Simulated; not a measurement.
# EuMnBi2 (Immm): equation of state, part 3 of 4

How stiff is EuMnBi2 (Immm)? Energies and pressures are computed at volumes on both sides of the relaxed cell and fitted.

DFT PBE+U (U_eff = 6 eV on Eu 4f), scalar-relativistic, plane waves, PAW.

## 4. Volume × 0.960

The input, input.yaml:

```yaml
crystal:
  lattice:
    - [-2.2506900537, 2.2618741795, 11.0666354021]
    - [2.2506900537, -2.2618741795, 11.0666354021]
    - [2.2506900537, 2.2618741795, -11.0666354021]
  atoms:
    - { symbol: Eu, position: [0.1193208462, 0.1193208462, 0.0], spin: 7.68 }
    - { symbol: Eu, position: [0.8806791653, 0.8806791653, 0.0], spin: -7.68 }
    - { symbol: Mn, position: [0.7503997964, 0.2503997964, 0.5], spin: 4.25 }
    - { symbol: Mn, position: [0.2496001938, 0.7496001938, 0.5], spin: -4.25 }
    - { symbol: Bi, position: [0.5000000073, 7.3e-09, 0.5] }
    - { symbol: Bi, position: [4.0e-09, 0.500000004, 0.5] }
    - { symbol: Bi, position: [0.3254463235, 0.3254463235, 0.0] }
    - { symbol: Bi, position: [0.6745536634, 0.6745536634, 0.0] }
basis:
  ecutwfc: 300
  ecutrho_ratio: 4
kpoints:
  mp_grid: { grid: [6, 6, 6] }
hamiltonian:
  xc: pbe
  hubbard:
    sites:
      - { species: Eu, l: f, u_eff: 6.0, starting_ns: start.occupation_matrices }
    ns_hold: { iters: 6 }
scf:
  occupations: { method: gaussian, width: 0.05 }
  lower_state_search: "off"
output:
  forces: true
  stress: true
  eigenvalues: true
  populations: true
magnetization:
  spin_polarized: true
relax:
  f_tol: 0.01
  max_steps: 40
  cell: { stress_tol: 0.1, fix: [volume] }
```

The open shells start from the occupation matrices of the run at the neighbouring geometry (file start.occupation_matrices).

The run is started by

```
$ dft run input.yaml --threads 4 --pin off --max-ram 10240MiB --backend cpu --events-out ev --progress --plain --runs-dir out
```

Output:

```text
Warning: basis.ecutwfc = 300 eV is below the records' recommended 420 eV, and the density's cutoff is lower with it unless basis.ecutrho_ratio is high enough to keep the records' density cutoff: compare with a run at a higher cutoff
Warning: basis.ecutrho_ratio = 4 (ecutrho = 1200 eV) is below the records' recommended 1680 eV
Warning: RAYON_NUM_THREADS=4 ignored (pool sized by the plan → 4); use --threads N
basis.fft_grid_basis auto: the FFT boxes are laid along the combinations [[1, 0, 1], [0, 1, 1], [0, 0, 1]] of the cell's own vectors, 4.524, 4.501 and 11.517 Å long. The dense box has 27×27×72 points. Along the cell's own vectors, as sized, it would have 72×72×72, 7.11 times as many. Of the 4 symmetry operations that the crystal satisfies within crystal.symmetry.tolerance (time reversal apart; of a slab, those that keep its plane) the dense box along the cell's own vectors carries 4, and the one as laid loses 3 of those. basis.fft_grid_basis: typed keeps the cell's own vectors: state it where this run's energies or levels are differenced outside the engine with another run's, or held beside a run that keeps those vectors.
Eu: projections on atomic orbitals take those of the free atom [Kr 4d10] 4f7 5s2 5p6 5d0 6s2, of charge +0.00 (hamiltonian.pseudopotentials.projection_atoms); the dataset's partial waves leave at most 1.0e-3 of an orbital's norm unspanned inside its sphere
Mn: projections on atomic orbitals take those of the free atom [Ne] 3s2 3p6 3d5 4s2, of charge +0.00 (hamiltonian.pseudopotentials.projection_atoms); the dataset's partial waves leave at most 9.0e-7 of an orbital's norm unspanned inside its sphere
Bi: projections on atomic orbitals take those of the free atom [Xe 4f14] 5d10 6s2 6p3, of charge +0.00 (hamiltonian.pseudopotentials.projection_atoms); the dataset's partial waves leave at most 4.7e-5 of an orbital's norm unspanned inside its sphere
hamiltonian.hubbard.sites[].starting_ns: atoms 0, 1 take their starting occupation matrices from start.occupation_matrices, whose run converged (SHA-256 )
Engine: dft, x86_64-unknown-linux-gnu
Pseudopotentials: kind: paw
Pseudopotential: Eu, paw, valence charge 17, recommended cutoff 420 eV (normal), Eu.paw
Pseudopotential: Mn, paw, valence charge 15, recommended cutoff 420 eV (normal), Mn.paw
Pseudopotential: Bi, paw, valence charge 15, recommended cutoff 420 eV (normal), Bi.paw
Functional definition: PBE
  parameter kappa = 0.804
  parameter beta = 0.06672455060314922
  exchange = pbe_x(kappa = kappa, mu = beta*pi^2/3)
  correlation = pbe_c(beta = beta)
Crystal: 8 atoms, lattice volume = 225.351 Å³
Basis set: ecut = 300 eV, 2691 PW (Γ), FFT grids on a1+a3, a2+a3, a3, exchange–correlation on 54×54×144 points (8 copies of the dense FFT grid, shifted against one another)
Bands: 89, of which v1, the nominal top of the filled ones, is band 62 counted from 1 (61 counted from 0)
Symmetry: 4 space group operations
Space group: Imm2 (ITA 44), of the structure as read, at distance tolerance 6.1e-5 Å
Magnetic group: BNS 71.535 (UNI 633), of the structure as read, at distance tolerance 6.1e-5 Å
k-points: 46 of 216 (time reversal used)
Non-local potential: Eu, projectors of the file, l = 0: 3, l = 1: 2, l = 2: 2, l = 3: 3
Non-local potential: Mn, projectors of the file, l = 0: 3, l = 1: 2, l = 2: 3, l = 3: 1
Non-local potential: Bi, projectors of the file, l = 0: 2, l = 1: 2, l = 2: 2, l = 3: 2
PAW form: soft (Blöchl's): semilocal exchange-correlation on the pseudo side does not see the compensation charge
PAW one-centre angular grid: Eu, 590 points (default); XC on 64 Gauss nodes
PAW one-centre angular grid: Mn, 590 points (default); XC on 64 Gauss nodes
PAW one-centre angular grid: Bi, 590 points (default); XC on 64 Gauss nodes
Initial density: superposition of atomic densities (chi_scale 0.1, normalization cell)
Starting moments: Σ|m| = 23.86 μB on 4 of 8 sites
Starting magnetic order: antiferromagnet; an inversion exchanges its spin sublattices: spin-degenerate at every k-point
Initial wavefunctions: pseudopotential atomic-orbital guess
Functional: x = pbe(κ = 0.804, μ = 0.2195149727645171), c = pbe(β = 0.06672455060314922)
SCF iter   1: F=—  HF=-74914.786055 eV  |F-HF|=—  |Δ(HF+E_count)|=         —  Δρ=1.64e-1 (↑1.64e-1 ↓1.64e-1)  dr2=1.78e1  dr2_m=5.28e1  M=-0.000 μB ∫|m|=22.624 μB  β_m=0.30  ethr=3.10e-3  ⟨swp⟩=6.0  Hψ=29794  notcnv=0  defer=44
preconditioner: auto → Kerker (q_TF=auto, 2.470 Å⁻¹)  [metal: Δε(μ)=0.002 eV  Ē_g=16.099 eV  σ=0.050 eV  W_gap=0.02  n_scr=60 (ndim 8)  ℏωp=25.2 eV  f_vac=0.000  D(μ)=9.88/eV (n_scr^D=72)]
spin=Collinear: Kerker preconditioning applied to the charge; magnetization (m = ρ↑ − ρ↓) channel mixes plain (no charge-response kernel on spin).
SCF iter   2: F=—  HF=-74916.373206 eV  |F-HF|=—  |Δ(HF+E_count)|=    1.59e0  Δρ=1.11e-1 (↑1.11e-1 ↓1.11e-1)  dr2=3.07e0  dr2_m=2.49e1  M=-0.000 μB ∫|m|=23.181 μB  β_m=1.00  ethr=3.10e-3  ⟨swp⟩=2.7  Hψ=15204  notcnv=0  defer=1776
preconditioner: auto → Resta (q_TF=auto, 2.470 Å⁻¹)  ε∞=3.3  [insulator: Δε(μ)=0.257 eV  Ē_g=16.501 eV  σ=0.050 eV  W_gap=1.00  n_scr=60 (ndim 8)  ℏωp=25.2 eV  f_vac=0.000  D(μ)=0.00/eV (n_scr^D=0)  ε∞_Penn≈3.3]
spin=Collinear: Resta preconditioning applied to the charge; magnetization (m = ρ↑ − ρ↓) channel mixes plain (no charge-response kernel on spin).
SCF iter   3: F=—  HF=-74910.690660 eV  |F-HF|=—  |Δ(HF+E_count)|=    5.68e0  Δρ=1.64e-2 (↑1.64e-2 ↓1.64e-2)  dr2=1.16e0  dr2_m=3.82e-1  M=0.000 μB ∫|m|=22.784 μB  β_m=1.00  ethr=2.48e-3  ⟨swp⟩=2.2  Hψ=15058  notcnv=0  defer=1908
SCF iter   4: F=—  HF=-74913.790755 eV  |F-HF|=—  |Δ(HF+E_count)|=    3.10e0  Δρ=4.63e-3 (↑4.63e-3 ↓4.63e-3)  dr2=2.95e-1  dr2_m=1.00e-2  M=-0.000 μB ∫|m|=22.680 μB  β_m=1.00  ethr=9.39e-4  ⟨swp⟩=2.1  Hψ=14952  notcnv=0  defer=1898
SCF iter   5: F=—  HF=-74916.085616 eV  |F-HF|=—  |Δ(HF+E_count)|=    2.29e0  Δρ=3.22e-3 (↑3.21e-3 ↓3.22e-3)  dr2=5.40e-2  dr2_m=1.12e-2  M=0.000 μB ∫|m|=22.767 μB  β_m=0.30  ethr=2.38e-4  ⟨swp⟩=2.3  Hψ=11878  notcnv=0  defer=1898
SCF iter   6: F=—  HF=-74917.171462 eV  |F-HF|=—  |Δ(HF+E_count)|=    1.09e0  Δρ=2.16e-3 (↑2.16e-3 ↓2.14e-3)  dr2=2.68e-2  dr2_m=7.50e-3  M=-0.000 μB ∫|m|=22.761 μB  β_m=0.30  ethr=4.35e-5  ⟨swp⟩=2.0  Hψ=14244  notcnv=0  defer=1908
SCF iter   7: F=—  HF=-74917.788774 eV  |F-HF|=—  |Δ(HF+E_count)|=   6.17e-1  Δρ=2.18e-3 (↑2.15e-3 ↓2.18e-3)  dr2=6.27e-3  dr2_m=8.46e-3  M=0.000 μB ∫|m|=22.734 μB  β_m=0.30  ethr=2.16e-5  ⟨swp⟩=2.0  Hψ=11899  notcnv=0  defer=1908
Mixer restart at iter 7: flushing history
SCF iter   8: F=—  HF=-74918.082067 eV  |F-HF|=—  |Δ(HF+E_count)|=         —  Δρ=1.54e-3 (↑1.54e-3 ↓1.51e-3)  dr2=3.24e-4  dr2_m=4.74e-3  M=-0.000 μB ∫|m|=22.727 μB  β_m=0.30  ethr=5.06e-6  ⟨swp⟩=2.0  Hψ=12195  notcnv=0  defer=1906
Mixer restart at iter 8: flushing history
spin-set hold released at iteration 8 (site moments contracting): the magnetisation degrees of freedom join the quasi-Newton model from the next iteration; the mixer history was flushed
SCF iter   9: F=—  HF=-74918.214726 eV  |F-HF|=—  |Δ(HF+E_count)|=   1.33e-1  Δρ=1.32e-3 (↑1.30e-3 ↓1.32e-3)  dr2=2.00e-4  dr2_m=3.48e-3  M=0.000 μB ∫|m|=22.729 μB  β_m=0.64  ethr=2.61e-7  ⟨swp⟩=2.1  Hψ=11875  notcnv=0  defer=1906
SCF iter  10: F=—  HF=-74918.349750 eV  |F-HF|=—  |Δ(HF+E_count)|=   1.35e-1  Δρ=1.77e-3 (↑1.31e-3 ↓1.77e-3)  dr2=2.49e-2  dr2_m=7.60e-4  M=-0.002 μB ∫|m|=22.709 μB  β_m=0.48  ethr=1.61e-7  ⟨swp⟩=3.0  Hψ=17822  notcnv=0  defer=1906
SCF iter  11: F=—  HF=-74918.347521 eV  |F-HF|=—  |Δ(HF+E_count)|=   2.23e-3  Δρ=5.51e-4 (↑5.51e-4 ↓5.21e-4)  dr2=7.17e-4  dr2_m=4.59e-4  M=0.001 μB ∫|m|=22.728 μB  β_m=0.63  ethr=1.61e-7  ⟨swp⟩=2.9  Hψ=15710  notcnv=0  defer=1906
SCF iter  12: F=—  HF=-74918.347781 eV  |F-HF|=—  |Δ(HF+E_count)|=   2.60e-4  Δρ=3.20e-4 (↑3.20e-4 ↓2.68e-4)  dr2=9.30e-4  dr2_m=3.78e-5  M=-0.000 μB ∫|m|=22.733 μB  β_m=0.57  ethr=1.61e-7  ⟨swp⟩=2.0  Hψ=12579  notcnv=0  defer=1906
SCF iter  13: F=—  HF=-74918.347779 eV  |F-HF|=—  |Δ(HF+E_count)|=   2.60e-6  Δρ=2.53e-4 (↑2.53e-4 ↓1.92e-4)  dr2=5.54e-4  dr2_m=2.01e-5  M=0.000 μB ∫|m|=22.724 μB  β_m=0.46  ethr=1.61e-7  ⟨swp⟩=2.1  Hψ=12250  notcnv=0  defer=1906
SCF iter  14: F=—  HF=-74918.347751 eV  |F-HF|=—  |Δ(HF+E_count)|=   2.70e-5  Δρ=1.17e-4 (↑1.17e-4 ↓9.29e-5)  dr2=8.14e-5  dr2_m=1.02e-5  M=0.000 μB ∫|m|=22.727 μB  β_m=0.44  ethr=1.61e-7  ⟨swp⟩=2.0  Hψ=10574  notcnv=0  defer=1906
SCF iter  15: F=—  HF=-74918.347745 eV  |F-HF|=—  |Δ(HF+E_count)|=   6.14e-6  Δρ=3.00e-5 (↑3.00e-5 ↓2.37e-5)  dr2=5.00e-6  dr2_m=6.95e-7  M=0.000 μB ∫|m|=22.728 μB  β_m=0.72  ethr=6.57e-8  ⟨swp⟩=1.8  Hψ=8090  notcnv=0  defer=1906
SCF iter  16: F=—  HF=-74918.347745 eV  |F-HF|=—  |Δ(HF+E_count)|=   1.46e-7  Δρ=4.01e-6 (↑4.01e-6 ↓3.07e-6)  dr2=1.05e-7  dr2_m=1.19e-8  M=0.000 μB ∫|m|=22.728 μB  β_m=0.86  ethr=4.03e-9  ⟨swp⟩=2.0  Hψ=10979  notcnv=0  defer=1906
SCF iter  17: F=-74918.347745 eV  HF=-74918.347745 eV  |F-HF|=8.29e-10  |Δ(HF+E_count)|=   7.41e-9  Δρ=5.46e-7 (↑5.46e-7 ↓4.80e-7)  dr2=2.24e-9  dr2_m=1.08e-10  M=-0.000 μB ∫|m|=22.728 μB  ethr=8.06e-11  ⟨swp⟩=16.3  Hψ=50864  notcnv=0
SCF 1 converged in 17 iterations: F = -74918.347745 eV  dr2 = 2.24e-9
relax step   1: F+E_penalty+E_count = -74918.34774521 eV  Δ(F+E_penalty+E_count) = +0.000e0 eV  max|allowed force component| = 8.878e-2 eV/Å  Δτ_max = 0.0000 Å  P = +1.748 GPa  Ω = 225.351 Å³  fix = [volume]  reactions: volume +1.748 GPa  (17 SCF iters, dr2 threshold 1.00e-7 eV, accepted)
[... from here on, the SCF cycles and remarks between the steps are left out ...]
relax step   2: F+E_penalty+E_count = -74918.34850491 eV  Δ(F+E_penalty+E_count) = -7.597e-4 eV  max|allowed force component| = 5.103e-2 eV/Å  Δτ_max = 0.0280 Å  P = +1.507 GPa  Ω = 225.351 Å³  energy of the carried Pulay correction = -1.502e-15 eV  fix = [volume]  reactions: volume +1.507 GPa  (9 SCF iters, dr2 threshold 4.93e-7 eV, accepted)
relax step   3: F+E_penalty+E_count = -74918.35036200 eV  Δ(F+E_penalty+E_count) = -1.857e-3 eV  max|allowed force component| = 1.235e-2 eV/Å  Δτ_max = 0.0106 Å  P = +1.599 GPa  Ω = 225.351 Å³  energy of the carried Pulay correction = -1.502e-15 eV  fix = [volume]  reactions: volume +1.599 GPa  (7 SCF iters, dr2 threshold 2.99e-7 eV, accepted)
relax step   4: F+E_penalty+E_count = -74918.35039276 eV  Δ(F+E_penalty+E_count) = -3.076e-5 eV  max|allowed force component| = 6.698e-3 eV/Å  Δτ_max = 0.0015 Å  P = +1.603 GPa  Ω = 225.351 Å³  fix = [volume]  reactions: volume +1.603 GPa  (9 SCF iters, dr2 threshold 9.54e-9 eV, accepted)
relax step   5: F+E_penalty+E_count = -74918.35130009 eV  Δ(F+E_penalty+E_count) = -9.073e-4 eV  max|allowed force component| = 7.659e-3 eV/Å  Δτ_max = 0.0000 Å  P = +1.597 GPa  Ω = 225.351 Å³  fix = [volume]  reactions: volume +1.597 GPa  stress off target by 1.63e-1 GPa on what of the cell is left free  SCF on the basis re-selected at this cell (its energy is not comparable with the rows above)  (11 SCF iters)
relax step   6: F+E_penalty+E_count = -74918.35179594 eV  Δ(F+E_penalty+E_count) = -4.959e-4 eV  max|allowed force component| = 1.290e-3 eV/Å  Δτ_max = 0.0044 Å  P = +1.571 GPa  Ω = 225.351 Å³  energy of the carried Pulay correction = +1.651e-4 eV  fix = [volume]  reactions: volume +1.571 GPa  (7 SCF iters, dr2 threshold 6.62e-8 eV, accepted)
relax step   7: F+E_penalty+E_count = -74918.35379944 eV  Δ(F+E_penalty+E_count) = -2.004e-3 eV  max|allowed force component| = 1.823e-3 eV/Å  Δτ_max = 0.0000 Å  P = +1.568 GPa  Ω = 225.351 Å³  fix = [volume]  reactions: volume +1.568 GPa  stress off target by 1.15e-1 GPa on what of the cell is left free  SCF on the basis re-selected at this cell (its energy is not comparable with the rows above)  (11 SCF iters)
relax step   8: F+E_penalty+E_count = -74918.35408323 eV  Δ(F+E_penalty+E_count) = -2.838e-4 eV  max|allowed force component| = 3.090e-4 eV/Å  Δτ_max = 0.0022 Å  P = +1.551 GPa  Ω = 225.351 Å³  energy of the carried Pulay correction = +1.373e-4 eV  fix = [volume]  reactions: volume +1.551 GPa  (9 SCF iters, dr2 threshold 3.31e-8 eV, accepted)
relax step   9: F+E_penalty+E_count = -74918.35149478 eV  Δ(F+E_penalty+E_count) = +2.588e-3 eV  max|allowed force component| = 6.481e-4 eV/Å  Δτ_max = 0.0000 Å  P = +1.552 GPa  Ω = 225.351 Å³  fix = [volume]  reactions: volume +1.552 GPa  stress off target by 7.82e-2 GPa on what of the cell is left free  SCF on the basis re-selected at this cell (its energy is not comparable with the rows above)  (9 SCF iters)
basis re-selected at this cell: Δ(F+E_penalty+E_count) = +2.588e-3 eV, ΔP = +0.001 GPa vs the last step (what re-selecting the basis moved, of the pressure what is left beyond the Pulay correction that the steps carried, after the strain that the cell walked since its last selection, with what the two solves' SCF thresholds leave and, on support functions, any second-order correction that the steps lacked; it is no measure of the basis error at this ecutwfc). This SCF's stress stands 7.82e-2 GPa from its target on what of the cell is left free (relax.cell.stress_tol is 1.00e-1 GPa) and its largest allowed force component is 6.48e-4 eV/Å (relax.f_tol is 1.00e-2 eV/Å): within both
SCF converged after 9 iterations
Magnetization: 0.0000 μB (62.0000 up, 62.0000 down)
Absolute magnetization: 22.7507 μB (∫|ρ↑−ρ↓|, with the PAW one-centre terms)
Spin contamination: 11.3010 ħ² per cell (⟨S²⟩ above its minimum at these occupations)
Per-site moments (μB) at R_I (Å): [(6.978200396257834, 1.4074537052675011), (-6.978200414820255, 1.4074536705316756), (3.8304840679546475, 1.1614987574044797), (-3.8304836159016644, 1.161498548113292), (-2.2943039851540094e-8, 1.3201464632304065), (-1.1350577602285086e-8, 1.3201464632304065), (0.010965874168096442, 1.1614987574044797), (-0.010965959212177382, 1.161498548113292)]
Free energy (F): -74918.351495 eV
Harris-Foulkes:  -74918.351495 eV  (|F-HF|=2.04e-10)
Internal energy: -74918.350473 eV  (E = F + TS)
E sigma→0 (E₀):  -74918.350984 eV
Entropy (-TS):   -0.001022 eV (-0.128 meV/atom)
Fermi energy:    11.527417 eV
--- Per-component energies (eV) ---
  E_band       = -914.993090
  E_kinetic    = 2523.869526
  E_local      = -15315.630519  (includes V_loc(G=0)·N_el)
  E_nonlocal   = 3698.230032
  E_hartree    = 5859.191909
  E_xc         = -1181.836320
  E_vxc        = -1267.821120  (∫ρ·V_xc dr)
  E_hubbard    = 0.209260  (on-site DFT+U / exact-exchange correction)
  E_vhub       = -41.489241  (the Hubbard potential's part of the band-sum identity)
  E_paw        = -58055.849610  (= ΣΔE_a)
  E_vpaw       = -2230.530412  (= ΣTr[D̂ρ^β])
  E_aug_tail   = -0.005927  (compensation charges beyond the density's cutoff)
  E_ewald      = -12446.528825
  E_smearing   = -0.001022  (= −TS)
  E_closure    = 0.000000  (closes the sum)
  Σ components = -74918.351495   (vs F -74918.351495, Δ=0.00e0)
--- Specified on-site occupations, and those of the state reported ---
  electrons in the specified blocks: 13.9728 specified, 13.9692 found
  site 0 (l=f) ↑: largest change of an orbital's occupation 0.0007; electrons 6.9771 specified, 6.9748 found; spectral distance 0.0010
  site 1 (l=f) ↓: largest change of an orbital's occupation 0.0007; electrons 6.9771 specified, 6.9748 found; spectral distance 0.0010
  site 0 (l=f) ↓: largest change of an orbital's occupation 0.0001; electrons 0.0093 specified, 0.0098 found; spectral distance 0.0002
  site 1 (l=f) ↑: largest change of an orbital's occupation 0.0001; electrons 0.0093 specified, 0.0098 found; spectral distance 0.0002
--- Forces (eV/Å), atoms counted from 1 ---
  atom   1  Eu     0.00000000     0.00000000     0.00064807
  atom   2  Eu     0.00000000     0.00000000    -0.00064773
  atom   3  Mn     0.00000000     0.00000000    -0.00038511
  atom   4  Mn     0.00000000     0.00000000     0.00038963
  atom   5  Bi     0.00000000     0.00000000    -0.00000011
  atom   6  Bi     0.00000000     0.00000000    -0.00000062
  atom   7  Bi     0.00000000     0.00000000    -0.00006445
  atom   8  Bi     0.00000000     0.00000000     0.00006032
  max |Σ_I F_I| component: 2.38e-9 eV/Å
--- Stress (GPa, compression-positive) ---
        1.585981       0.000000       0.000000
        0.000000       1.595833       0.000000
        0.000000       0.000000       1.473623
  P = ⅓ Tr σ = 1.5518 GPa (15.518 kbar)
--- Band table (eV; the first three rows and the last of 92) ---
  k-point 0 ↑: bands = ["-69.8743", "-65.8361", "-38.6611", "-38.5900", "-38.5824", "-34.6777", "-34.6354", "-34.6316", "-28.9155", "-25.7516", "-11.1657", "-11.0226", "-10.8145", "-10.8099", "-10.8099", "-10.7935", "-10.7655", "-10.7575", "-10.7484", "-10.7481", "-10.7434", "-10.7409", "-10.7399", "-10.7364", "-10.7105", "-10.7073", "-10.7043", "-10.7028", "-10.6457", "-10.6132", "-7.8348", "-7.7777", "-7.7734", "-5.5139", "-5.4170", "-5.4074", "-0.6726", "0.2901", "0.7900", "3.5228", "7.3536", "7.6431", "8.2738", "8.2790", "8.7487", "8.9137", "8.9348", "8.9606", "9.0494", "9.2883", "9.4201", "9.4480", "9.4731", "9.4858", "9.5344", "9.5708", "9.9223", "9.9914", "11.1468", "11.1715", "11.2055", "11.3401", "12.1392", "12.4121", "12.6030", "12.8027", "12.9618", "13.6889", "13.7672", "14.4363", "14.5917", "14.7420", "14.9689", "15.0560", "15.0660", "15.5436", "15.5524", "15.8748", "16.1164", "16.6633", "16.8207", "16.9993", "17.1505", "17.2214", "17.3659", "18.1600", "18.3803", "19.2381", "19.8746"]
[... 3 lines left out ...]
Occupation matrices written to <dir>
--- Relaxed structure (6 steps of the walk, 6 accepted, 3 SCFs on fresh bases) ---
  F+E_penalty+E_count = -74918.35149478 eV   max|allowed force component| = 6.481e-4 eV/Å   (the final SCF, on the basis selected at the relaxed cell)
  cell:  # Å, volume = 225.3511 Å³
    - [-2.2569763498729536, 2.268993230795224, 11.00118652388404]
    - [2.2569763498729536, -2.268993230795224, 11.00118652388404]
    - [2.2569763498729536, 2.268993230795224, -11.00118652388404]
  atoms:
    - { symbol: Eu, position: [0.12000315988184948, 0.12000315988184948, -8.371839394708903e-20] }
    - { symbol: Eu, position: [0.879996841417386, 0.879996841417386, 9.380141729633114e-19] }
    - { symbol: Mn, position: [0.7504474297636754, 0.25044742976367557, 0.4999999999999999] }
    - { symbol: Mn, position: [0.24955254363183293, 0.7495525436318329, 0.5] }
    - { symbol: Bi, position: [0.5000000009082309, 9.082308410053819e-10, 0.49999999999999994] }
    - { symbol: Bi, position: [1.195947387854893e-8, 0.5000000119594739, 0.5] }
    - { symbol: Bi, position: [0.32622908398129374, 0.32622908398129374, 6.504220070088295e-20] }
    - { symbol: Bi, position: [0.6737709283562575, 0.6737709283562575, 7.892438603331638e-19] }
--- Löwdin populations: 8 sites ---
  site symbol       q [e]    m [muB]
     0     Eu     17.0282     7.1724
     1     Eu     17.0282    -7.1724
     2     Mn     14.2397     4.0314
     3     Mn     14.2397    -4.0314
     4     Bi     15.0014    -0.0000
     5     Bi     15.0037    -0.0000
     6     Bi     15.5101     0.0232
     7     Bi     15.5101    -0.0232
  spilling = 0.003539 (of n_electrons = 124.000000)
```

It took 12 min on 4 threads of Intel Xeon at 2.50GHz (Skylake/Cascade Lake), shared host; peak memory 1.5 GiB.

How the relaxation went:

```csv
step,energy from step 1 (meV/atom),largest force component (eV/Å),pressure (GPa),volume (Å³/atom)
1,0.0,0.089,1.75,28.169
2,-0.1,0.051,1.51,28.169
3,-0.3,0.012,1.60,28.169
4,-0.3,0.007,1.60,28.169
5,-0.4,0.008,1.60,28.169
6,-0.5,0.001,1.57,28.169
7,-0.8,0.002,1.57,28.169
8,-0.8,0.000,1.55,28.169
9,-0.5,0.001,1.55,28.169
```

Step 1 is the start. Steps 5, 7 repeat a cell on a basis chosen anew, so the energy can jump there without a move. Step 9 repeats the geometry before it on a plane-wave basis chosen anew for the final cell, which shifts the energy by +0.3 meV/atom. The run keeps the 4 symmetry operations that it found, so it can't reach a distortion that breaks them.

In short: volume 28.169 Å³/atom, pressure 1.55 GPa, mesh gap 0.09 eV, spin moments in the atoms' spheres Eu 6.98, -6.98; Mn 3.83, -3.83 μB.

(Continued in part 4 of 4.)
